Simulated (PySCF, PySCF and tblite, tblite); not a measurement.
# C5H4OS: conformers and averaged spectra, part 3 of 4

PySCF and tblite. Atoms count from 0. Earlier steps stand in the parts before.

## Step 19: Averages: properties at PBE0/pcSseg-1 in chloroform

The job: settings as JSON, then the geometry in Å.

```
{"job": {"study": "conf", "smiles": "O=Cc1cccs1", "search": {"seed": 777, "n_embed": 90, "ff_keep": 14, "window": 4.0, "nmax": 5, "temps": [250, 273.15, 298.15, 323.15, 373.15], "t_ref": 298.15, "order": 0.0005, "geom": true}, "level": {"nmr": {"xc": "PBE0", "basis": "pcSseg-1", "solvent": "chloroform"}, "sp": {"xc": "PBE0", "basis": "def2-TZVP", "solvent": "chloroform"}}, "kind": "conf"}, "charge": 0, "multiplicity": 1}
O      2.756527     0.828111     1.081285
C      2.130114     0.096878     0.353013
C      0.676429     0.078111     0.234597
C     -0.093779    -0.731397    -0.576663
C     -1.479104    -0.483532    -0.433305
C     -1.730885     0.509831     0.485193
S     -0.302224     1.146054     1.175825
H      2.638898    -0.650866    -0.307772
H      0.338383    -1.475818    -1.248028
H     -2.261654    -1.010656    -0.980006
H     -2.702670     0.899120     0.788972
```

Output:

```text
conformer  sym    E(xTB)   E(DFT)   G(298.15 K)  weight  dipole/D
    1     Cs      0.000    1.247    1.271   0.1048    4.328
    2     Cs      0.327    0.000    0.000   0.8952    4.920

mean shielding (ppm) by class
class atoms           250 K   273.15 K   298.15 K   323.15 K   373.15 K
  0 O  0           -259.866   -259.975   -260.094    -260.21   -260.432
  1 C  1             -1.997     -1.982     -1.965     -1.949     -1.918
  2 C  2             33.456     33.482     33.511     33.539     33.593
  3 C  3             41.532     41.646      41.77     41.891     42.122
  4 C  4             50.438     50.434      50.43     50.426     50.419
  5 C  5             38.538     38.547     38.555     38.564     38.581
  6 S  6            274.762    274.478     274.17    273.867    273.292
  7 H  7             21.429     21.432     21.435     21.438     21.444
  8 H  8             23.352     23.345     23.338     23.331     23.318
  9 H  9             23.776     23.774     23.773     23.772      23.77
 10 H  10            23.325     23.326     23.327     23.328     23.331
```

Run time: 47 s. Hardware: 1 thread of Arm Neoverse V2, shared host. This counts the runs that the step sums up.

Against the first level, at 298 K (shifts, ppm; largest changes first):

| atoms | PBE0/pcSseg-1 | PBE0/pcSseg-1 in chloroform | change |
| --- | --- | --- | --- |
| O0 | 638.5 | 601.1 | -37.4 |
| S6 | 228 | 221 | -7 |
| C1 | 182.8 | 187.1 | +4.4 |
| C3 | 139.2 | 143.4 | +4.2 |
| C5 | 143.3 | 146.6 | +3.3 |
| C4 | 132.5 | 134.7 | +2.2 |
| C2 | 152.2 | 151.7 | -0.6 |
| H10 | 7.59 | 7.92 | +0.33 |
| H8 | 7.61 | 7.91 | +0.30 |
| H9 | 7.24 | 7.47 | +0.24 |

Weights: from PBE0/def2-TZVP energies 1: 13 %, 2: 87 %; from PBE0/def2-TZVP in chloroform energies 1: 10 %, 2: 90 % (with a dispersion term where the level has one and the same thermal terms, so they don't follow from the SCF energies alone). Times: 51 s and 47 s.

## Step 20: Shieldings, conformer 1: PBE0/pcSseg-1 in acetone

The job: settings as JSON, then the geometry in Å.

```
{"job": {"xc": "PBE0", "basis": "pcSseg-1", "solvent": "acetone", "kind": "nmr", "pop": false}, "charge": 0, "multiplicity": 1}
O      2.816774    -0.821447     0.182163
C      2.154509     0.180681     0.065005
C      0.690877     0.188868     0.063387
C     -0.145354    -0.903953     0.174556
C     -1.512189    -0.546484     0.142881
C     -1.693833     0.811804     0.008705
S     -0.212048     1.655993    -0.082439
H      2.634981     1.185163    -0.051949
H      0.247049    -1.916651     0.273081
H     -2.337921    -1.255183     0.215569
H     -2.635852     1.357312    -0.040487
```

Output:

```text
coarse grid: 10624 points
cycle   1  E = -665.6838054178  dE =  1.327e+00  |g| = 7.447e-01  |ddm| = 3.460e+00
cycle   2  E = -665.3682905113  dE =  3.155e-01  |g| = 1.468e+00  |ddm| = 2.624e+00
cycle   3  E = -665.7914757603  dE = -4.232e-01  |g| = 9.820e-02  |ddm| = 2.019e+00
cycle   4  E = -665.7927850318  dE = -1.309e-03  |g| = 6.756e-02  |ddm| = 1.529e-01
cycle   5  E = -665.7939602665  dE = -1.175e-03  |g| = 1.256e-02  |ddm| = 7.906e-02
cycle   6  E = -665.7939975277  dE = -3.726e-05  |g| = 4.326e-03  |ddm| = 1.523e-02
cycle   7  E = -665.7940016517  dE = -4.124e-06  |g| = 1.558e-03  |ddm| = 4.657e-03
final grid: 100488 points
cycle   8  E = -665.8479797651  dE = -2.433e-06  |g| = 1.331e-02  |ddm| = 3.367e-02
cycle   9  E = -665.8479002341  dE =  7.953e-05  |g| = 2.388e-02  |ddm| = 3.339e-02
cycle  10  E = -665.8480172445  dE = -1.170e-04  |g| = 1.970e-03  |ddm| = 2.296e-02
cycle  11  E = -665.8480180448  dE = -8.003e-07  |g| = 2.250e-04  |ddm| = 2.085e-03
cycle  12  E = -665.8480180538  dE = -8.950e-09  |g| = 1.502e-04  |ddm| = 3.618e-04
cycle  13  E = -665.8480180594  dE = -5.656e-09  |g| = 3.008e-05  |ddm| = 1.484e-04
cycle  14  E = -665.8480180596  dE = -1.971e-10  |g| = 1.221e-05  |ddm| = 4.227e-05
converged SCF energy = -665.8480180596

GIAO shielding tensors (ppm)
atom      isotropic    diamagn.    paramagn.     s11        s22        s33       span
  0 O     -252.590     400.709    -653.299   -791.496   -341.041    374.767   1166.262
  1 C       -2.396     240.480    -242.876    -88.178    -15.470     96.459    184.637
  2 C       35.134     267.960    -232.826    -36.139     27.103    114.438    150.577
  3 C       47.959     250.600    -202.641    -30.415     12.580    161.712    192.127
  4 C       50.044     252.969    -202.925    -30.152     30.256    150.026    180.178
  5 C       37.727     260.049    -222.322    -59.153     28.437    143.896    203.049
  6 S      256.240    1056.729    -800.490    130.744    213.926    424.049    293.306
  7 H       21.582      25.929      -4.347     17.704     21.935     25.106      7.402
  8 H       22.956      31.457      -8.501     19.463     23.699     25.704      6.241
  9 H       23.636      29.613      -5.977     20.234     24.108     26.565      6.331
 10 H       23.248      29.390      -6.142     20.371     23.411     25.963      5.591
```

Run time: 11 s. Hardware: 1 thread of Arm Neoverse V2, shared host; peak memory 0.84 GiB.

This run: HOMO -7.35 eV, LUMO -1.99 eV; dipole 4.45 D.

## Step 21: Single-point energy, conformer 1: PBE0/def2-TZVP in acetone

The job, as its differences from that of step 20:

```diff
@@ -1,2 +1,2 @@
-{"job": {"xc": "PBE0", "basis": "pcSseg-1", "solvent": "acetone", "kind": "nmr", "pop": false}, "charge": 0, "multiplicity": 1}
+{"job": {"xc": "PBE0", "basis": "def2-TZVP", "solvent": "acetone", "kind": "sp"}, "charge": 0, "multiplicity": 1}
 O      2.816774    -0.821447     0.182163
```

Output:

```text
coarse grid: 10624 points
cycle   1  E = -665.9062133965  dE =  1.314e+00  |g| = 7.673e-01  |ddm| = 3.010e+00
cycle   2  E = -665.5629529591  dE =  3.433e-01  |g| = 1.527e+00  |ddm| = 5.113e+00
cycle   3  E = -666.0183305941  dE = -4.554e-01  |g| = 1.127e-01  |ddm| = 4.306e+00
cycle   4  E = -666.0199759004  dE = -1.645e-03  |g| = 7.858e-02  |ddm| = 1.305e-01
cycle   5  E = -666.0215296678  dE = -1.554e-03  |g| = 1.387e-02  |ddm| = 6.473e-02
cycle   6  E = -666.0215766435  dE = -4.698e-05  |g| = 4.583e-03  |ddm| = 1.551e-02
cycle   7  E = -666.0215810121  dE = -4.369e-06  |g| = 1.698e-03  |ddm| = 6.310e-03
final grid: 100488 points
cycle   8  E = -666.0112762879  dE = -2.765e-05  |g| = 1.377e-02  |ddm| = 7.435e-02
cycle   9  E = -666.0111961479  dE =  8.014e-05  |g| = 2.395e-02  |ddm| = 3.419e-02
cycle  10  E = -666.0113139009  dE = -1.178e-04  |g| = 2.440e-03  |ddm| = 2.719e-02
cycle  11  E = -666.0113149290  dE = -1.028e-06  |g| = 4.706e-04  |ddm| = 3.672e-03
cycle  12  E = -666.0113149809  dE = -5.192e-08  |g| = 1.842e-04  |ddm| = 5.497e-04
cycle  13  E = -666.0113149891  dE = -8.224e-09  |g| = 4.539e-05  |ddm| = 1.892e-04
cycle  14  E = -666.0113149896  dE = -4.659e-10  |g| = 1.781e-05  |ddm| = 4.807e-05
converged SCF energy = -666.0113149896
```

Run time: 13 s. Hardware: 1 thread of Arm Neoverse V2, shared host; peak memory 0.89 GiB.

Key values: HOMO -7.28 eV, LUMO -1.97 eV; dipole 4.63 D.

## Step 22: Shieldings, conformer 2: PBE0/pcSseg-1 in acetone

The job: settings as JSON, then the geometry in Å.

```
{"job": {"xc": "PBE0", "basis": "pcSseg-1", "solvent": "acetone", "kind": "nmr", "pop": false}, "charge": 0, "multiplicity": 1}
O      2.756527     0.828111     1.081285
C      2.130114     0.096878     0.353013
C      0.676429     0.078111     0.234597
C     -0.093779    -0.731397    -0.576663
C     -1.479104    -0.483532    -0.433305
C     -1.730885     0.509831     0.485193
S     -0.302224     1.146054     1.175825
H      2.638898    -0.650866    -0.307772
H      0.338383    -1.475818    -1.248028
H     -2.261654    -1.010656    -0.980006
H     -2.702670     0.899120     0.788972
```

Output:

```text
coarse grid: 10624 points
cycle   1  E = -665.6895503792  dE =  1.324e+00  |g| = 7.342e-01  |ddm| = 3.479e+00
cycle   2  E = -665.4021545695  dE =  2.874e-01  |g| = 1.420e+00  |ddm| = 2.323e+00
cycle   3  E = -665.7931692010  dE = -3.910e-01  |g| = 1.020e-01  |ddm| = 1.776e+00
cycle   4  E = -665.7947345698  dE = -1.565e-03  |g| = 6.553e-02  |ddm| = 1.556e-01
cycle   5  E = -665.7958519347  dE = -1.117e-03  |g| = 1.248e-02  |ddm| = 7.909e-02
cycle   6  E = -665.7958889442  dE = -3.701e-05  |g| = 4.159e-03  |ddm| = 1.472e-02
cycle   7  E = -665.7958927562  dE = -3.812e-06  |g| = 1.363e-03  |ddm| = 4.493e-03
final grid: 100488 points
cycle   8  E = -665.8501910896  dE =  2.327e-06  |g| = 1.329e-02  |ddm| = 2.942e-02
cycle   9  E = -665.8501078216  dE =  8.327e-05  |g| = 2.430e-02  |ddm| = 3.305e-02
cycle  10  E = -665.8502278912  dE = -1.201e-04  |g| = 1.887e-03  |ddm| = 2.273e-02
cycle  11  E = -665.8502286222  dE = -7.310e-07  |g| = 2.052e-04  |ddm| = 1.839e-03
cycle  12  E = -665.8502286300  dE = -7.804e-09  |g| = 1.323e-04  |ddm| = 3.421e-04
cycle  13  E = -665.8502286344  dE = -4.382e-09  |g| = 2.912e-05  |ddm| = 1.352e-04
cycle  14  E = -665.8502286346  dE = -1.935e-10  |g| = 1.115e-05  |ddm| = 3.817e-05
converged SCF energy = -665.8502286346

GIAO shielding tensors (ppm)
atom      isotropic    diamagn.    paramagn.     s11        s22        s33       span
  0 O     -245.181     397.890    -643.071   -767.007   -332.399    363.862   1130.869
  1 C       -3.370     241.446    -244.816    -85.786    -18.375     94.051    179.837
  2 C       33.924     267.279    -233.355    -16.456      9.940    108.289    124.745
  3 C       39.600     250.478    -210.878    -41.249      4.916    155.131    196.380
  4 C       49.795     252.924    -203.129    -31.153     31.136    149.402    180.555
  5 C       37.793     260.009    -222.216    -59.522     27.406    145.494    205.016
  6 S      279.790    1056.738    -776.948    128.549    271.066    439.756    311.207
  7 H       21.402      26.732      -5.330     18.200     21.654     24.351      6.151
  8 H       23.240      30.912      -7.672     21.030     22.908     25.782      4.752
  9 H       23.682      29.573      -5.891     20.627     23.877     26.542      5.915
 10 H       23.210      29.387      -6.177     20.255     23.396     25.978      5.723
```

Wall time 11 s (1 thread of Arm Neoverse V2, shared host); peak memory 0.84 GiB.

In short: HOMO -7.37 eV, LUMO -2.00 eV; dipole 5.15 D.

## Step 23: Single-point energy, conformer 2: PBE0/def2-TZVP in acetone

The job, as its differences from that of step 22:

```diff
@@ -1,2 +1,2 @@
-{"job": {"xc": "PBE0", "basis": "pcSseg-1", "solvent": "acetone", "kind": "nmr", "pop": false}, "charge": 0, "multiplicity": 1}
+{"job": {"xc": "PBE0", "basis": "def2-TZVP", "solvent": "acetone", "kind": "sp"}, "charge": 0, "multiplicity": 1}
 O      2.756527     0.828111     1.081285
```

Output:

```text
coarse grid: 10624 points
cycle   1  E = -665.9120984841  dE =  1.311e+00  |g| = 7.568e-01  |ddm| = 2.997e+00
cycle   2  E = -665.5961365340  dE =  3.160e-01  |g| = 1.483e+00  |ddm| = 3.916e+00
cycle   3  E = -666.0200962783  dE = -4.240e-01  |g| = 1.170e-01  |ddm| = 3.230e+00
cycle   4  E = -666.0220248344  dE = -1.929e-03  |g| = 7.715e-02  |ddm| = 1.314e-01
cycle   5  E = -666.0235429584  dE = -1.518e-03  |g| = 1.374e-02  |ddm| = 6.518e-02
cycle   6  E = -666.0235887748  dE = -4.582e-05  |g| = 4.479e-03  |ddm| = 1.533e-02
cycle   7  E = -666.0235930145  dE = -4.240e-06  |g| = 1.584e-03  |ddm| = 6.162e-03
final grid: 100488 points
cycle   8  E = -666.0134429194  dE = -1.940e-05  |g| = 1.334e-02  |ddm| = 6.214e-02
cycle   9  E = -666.0133653941  dE =  7.753e-05  |g| = 2.349e-02  |ddm| = 2.914e-02
cycle  10  E = -666.0134773625  dE = -1.120e-04  |g| = 2.456e-03  |ddm| = 2.304e-02
cycle  11  E = -666.0134784135  dE = -1.051e-06  |g| = 4.313e-04  |ddm| = 3.068e-03
cycle  12  E = -666.0134784585  dE = -4.504e-08  |g| = 1.529e-04  |ddm| = 4.403e-04
cycle  13  E = -666.0134784640  dE = -5.505e-09  |g| = 4.238e-05  |ddm| = 1.605e-04
cycle  14  E = -666.0134784644  dE = -4.156e-10  |g| = 1.673e-05  |ddm| = 4.188e-05
converged SCF energy = -666.0134784644
```

It took 13 s on 1 thread of Arm Neoverse V2, shared host; peak memory 0.89 GiB.

This run: HOMO -7.30 eV, LUMO -1.98 eV; dipole 5.30 D.

## Step 24: Boltzmann average: properties at PBE0/pcSseg-1 in acetone

The job: settings as JSON, then the geometry in Å.

```
{"job": {"study": "conf", "smiles": "O=Cc1cccs1", "search": {"seed": 777, "n_embed": 90, "ff_keep": 14, "window": 4.0, "nmax": 5, "temps": [250, 273.15, 298.15, 323.15, 373.15], "t_ref": 298.15, "order": 0.0005, "geom": true}, "level": {"nmr": {"xc": "PBE0", "basis": "pcSseg-1", "solvent": "acetone"}, "sp": {"xc": "PBE0", "basis": "def2-TZVP", "solvent": "acetone"}}, "kind": "conf"}, "charge": 0, "multiplicity": 1}
O      2.756527     0.828111     1.081285
C      2.130114     0.096878     0.353013
C      0.676429     0.078111     0.234597
C     -0.093779    -0.731397    -0.576663
C     -1.479104    -0.483532    -0.433305
C     -1.730885     0.509831     0.485193
S     -0.302224     1.146054     1.175825
H      2.638898    -0.650866    -0.307772
H      0.338383    -1.475818    -1.248028
H     -2.261654    -1.010656    -0.980006
H     -2.702670     0.899120     0.788972
```

Output:

```text
conformer  sym    E(xTB)   E(DFT)   G(298.15 K)  weight  dipole/D
    1     Cs      0.000    1.367    1.390   0.0874    4.630
    2     Cs      0.327    0.000    0.000   0.9126    5.304

mean shielding (ppm) by class
class atoms           250 K   273.15 K   298.15 K   323.15 K   373.15 K
  0 O  0           -245.601   -245.709   -245.828   -245.948   -246.182
  1 C  1             -3.315       -3.3     -3.285     -3.269     -3.238
  2 C  2             33.993      34.01      34.03     34.049     34.088
  3 C  3             40.073     40.195      40.33     40.465     40.729
  4 C  4             49.809     49.813     49.817     49.821     49.828
  5 C  5             37.789     37.788     37.787     37.786     37.784
  6 S  6            278.455    278.113    277.733    277.352    276.609
  7 H  7             21.412     21.414     21.417      21.42     21.426
  8 H  8             23.224      23.22     23.215     23.211     23.202
  9 H  9             23.679     23.679     23.678     23.677     23.676
 10 H  10            23.212     23.213     23.213     23.214     23.215
```

It took 48 s on 1 thread of Arm Neoverse V2, shared host. This counts the runs that the step sums up.

Against the first level, at 298 K (shifts, ppm; largest changes first):

| atoms | PBE0/pcSseg-1 | PBE0/pcSseg-1 in acetone | change |
| --- | --- | --- | --- |
| O0 | 638.5 | 588.6 | -49.9 |
| S6 | 228 | 218 | -10 |
| C1 | 182.8 | 188.7 | +6.0 |
| C3 | 139.2 | 145.1 | +5.9 |
| C5 | 143.3 | 147.6 | +4.3 |
| C4 | 132.5 | 135.6 | +3.1 |
| C2 | 152.2 | 151.4 | -0.8 |
| H10 | 7.59 | 8.03 | +0.44 |
| H8 | 7.61 | 8.03 | +0.41 |
| H9 | 7.24 | 7.56 | +0.33 |

Weights: from PBE0/def2-TZVP energies 1: 13 %, 2: 87 %; from PBE0/def2-TZVP in acetone energies 1: 9 %, 2: 91 % (with a dispersion term where the level has one and the same thermal terms, so they don't follow from the SCF energies alone). Times: 51 s and 48 s.

## Step 25: Shieldings, conformer 1: PBE0/pcSseg-1 in water

The job: settings as JSON, then the geometry in Å.

```
{"job": {"xc": "PBE0", "basis": "pcSseg-1", "solvent": "water", "kind": "nmr", "pop": false}, "charge": 0, "multiplicity": 1}
O      2.816774    -0.821447     0.182163
C      2.154509     0.180681     0.065005
C      0.690877     0.188868     0.063387
C     -0.145354    -0.903953     0.174556
C     -1.512189    -0.546484     0.142881
C     -1.693833     0.811804     0.008705
S     -0.212048     1.655993    -0.082439
H      2.634981     1.185163    -0.051949
H      0.247049    -1.916651     0.273081
H     -2.337921    -1.255183     0.215569
H     -2.635852     1.357312    -0.040487
```

Output:

```text
coarse grid: 10624 points
cycle   1  E = -665.6851584295  dE =  1.326e+00  |g| = 7.431e-01  |ddm| = 3.460e+00
cycle   2  E = -665.3774823839  dE =  3.077e-01  |g| = 1.455e+00  |ddm| = 2.583e+00
cycle   3  E = -665.7920963119  dE = -4.146e-01  |g| = 9.763e-02  |ddm| = 1.981e+00
cycle   4  E = -665.7934129829  dE = -1.317e-03  |g| = 6.643e-02  |ddm| = 1.506e-01
cycle   5  E = -665.7945506196  dE = -1.138e-03  |g| = 1.220e-02  |ddm| = 7.710e-02
cycle   6  E = -665.7945855351  dE = -3.492e-05  |g| = 4.193e-03  |ddm| = 1.465e-02
cycle   7  E = -665.7945894148  dE = -3.880e-06  |g| = 1.517e-03  |ddm| = 4.529e-03
final grid: 100488 points
cycle   8  E = -665.8485654635  dE = -2.824e-06  |g| = 1.322e-02  |ddm| = 3.364e-02
cycle   9  E = -665.8484880817  dE =  7.738e-05  |g| = 2.363e-02  |ddm| = 3.299e-02
cycle  10  E = -665.8486024862  dE = -1.144e-04  |g| = 1.952e-03  |ddm| = 2.262e-02
cycle  11  E = -665.8486032730  dE = -7.867e-07  |g| = 2.197e-04  |ddm| = 2.056e-03
cycle  12  E = -665.8486032813  dE = -8.381e-09  |g| = 1.481e-04  |ddm| = 3.531e-04
cycle  13  E = -665.8486032868  dE = -5.497e-09  |g| = 2.967e-05  |ddm| = 1.461e-04
cycle  14  E = -665.8486032870  dE = -1.927e-10  |g| = 1.200e-05  |ddm| = 4.128e-05
converged SCF energy = -665.8486032870

GIAO shielding tensors (ppm)
atom      isotropic    diamagn.    paramagn.     s11        s22        s33       span
  0 O     -249.264     400.827    -650.091   -785.137   -337.849    375.193   1160.330
  1 C       -2.723     240.491    -243.214    -87.985    -16.803     96.619    184.604
  2 C       35.169     267.946    -232.777    -36.097     27.091    114.513    150.610
  3 C       47.958     250.628    -202.670    -30.429     12.547    161.755    192.184
  4 C       50.005     252.937    -202.932    -30.133     30.074    150.074    180.207
  5 C       37.395     260.031    -222.635    -59.507     27.781    143.912    203.420
  6 S      255.584    1056.705    -801.120    129.887    213.381    423.485    293.598
  7 H       21.578      25.912      -4.334     17.686     21.932     25.117      7.431
  8 H       22.952      31.461      -8.509     19.464     23.687     25.706      6.241
  9 H       23.617      29.596      -5.978     20.208     24.101     26.544      6.336
 10 H       23.213      29.359      -6.146     20.333     23.373     25.934      5.601
```

It took 11 s on 1 thread of Arm Neoverse V2, shared host; peak memory 0.79 GiB.

This run: HOMO -7.35 eV, LUMO -1.99 eV; dipole 4.52 D.

## Step 26: Single-point energy, conformer 1: PBE0/def2-TZVP in water

The job, as its differences from that of step 25:

```diff
@@ -1,2 +1,2 @@
-{"job": {"xc": "PBE0", "basis": "pcSseg-1", "solvent": "water", "kind": "nmr", "pop": false}, "charge": 0, "multiplicity": 1}
+{"job": {"xc": "PBE0", "basis": "def2-TZVP", "solvent": "water", "kind": "sp"}, "charge": 0, "multiplicity": 1}
 O      2.816774    -0.821447     0.182163
```

Output:

```text
coarse grid: 10624 points
cycle   1  E = -665.9075435880  dE =  1.313e+00  |g| = 7.658e-01  |ddm| = 3.010e+00
cycle   2  E = -665.5723024553  dE =  3.352e-01  |g| = 1.515e+00  |ddm| = 5.019e+00
cycle   3  E = -666.0189579287  dE = -4.467e-01  |g| = 1.120e-01  |ddm| = 4.216e+00
cycle   4  E = -666.0206055109  dE = -1.648e-03  |g| = 7.738e-02  |ddm| = 1.288e-01
cycle   5  E = -666.0221140464  dE = -1.509e-03  |g| = 1.345e-02  |ddm| = 6.383e-02
cycle   6  E = -666.0221579237  dE = -4.388e-05  |g| = 4.419e-03  |ddm| = 1.510e-02
cycle   7  E = -666.0221619788  dE = -4.055e-06  |g| = 1.651e-03  |ddm| = 6.166e-03
final grid: 100488 points
cycle   8  E = -666.0118549255  dE = -2.802e-05  |g| = 1.369e-02  |ddm| = 7.427e-02
cycle   9  E = -666.0117769111  dE =  7.801e-05  |g| = 2.370e-02  |ddm| = 3.380e-02
cycle  10  E = -666.0118921189  dE = -1.152e-04  |g| = 2.424e-03  |ddm| = 2.686e-02
cycle  11  E = -666.0118931337  dE = -1.015e-06  |g| = 4.623e-04  |ddm| = 3.632e-03
cycle  12  E = -666.0118931837  dE = -5.000e-08  |g| = 1.811e-04  |ddm| = 5.380e-04
cycle  13  E = -666.0118931917  dE = -7.952e-09  |g| = 4.454e-05  |ddm| = 1.892e-04
cycle  14  E = -666.0118931921  dE = -4.482e-10  |g| = 1.755e-05  |ddm| = 4.737e-05
converged SCF energy = -666.0118931921
```

Wall time 13 s (1 thread of Arm Neoverse V2, shared host); peak memory 0.89 GiB.

In short: HOMO -7.28 eV, LUMO -1.97 eV; dipole 4.71 D.

[end of part 3 of 4]
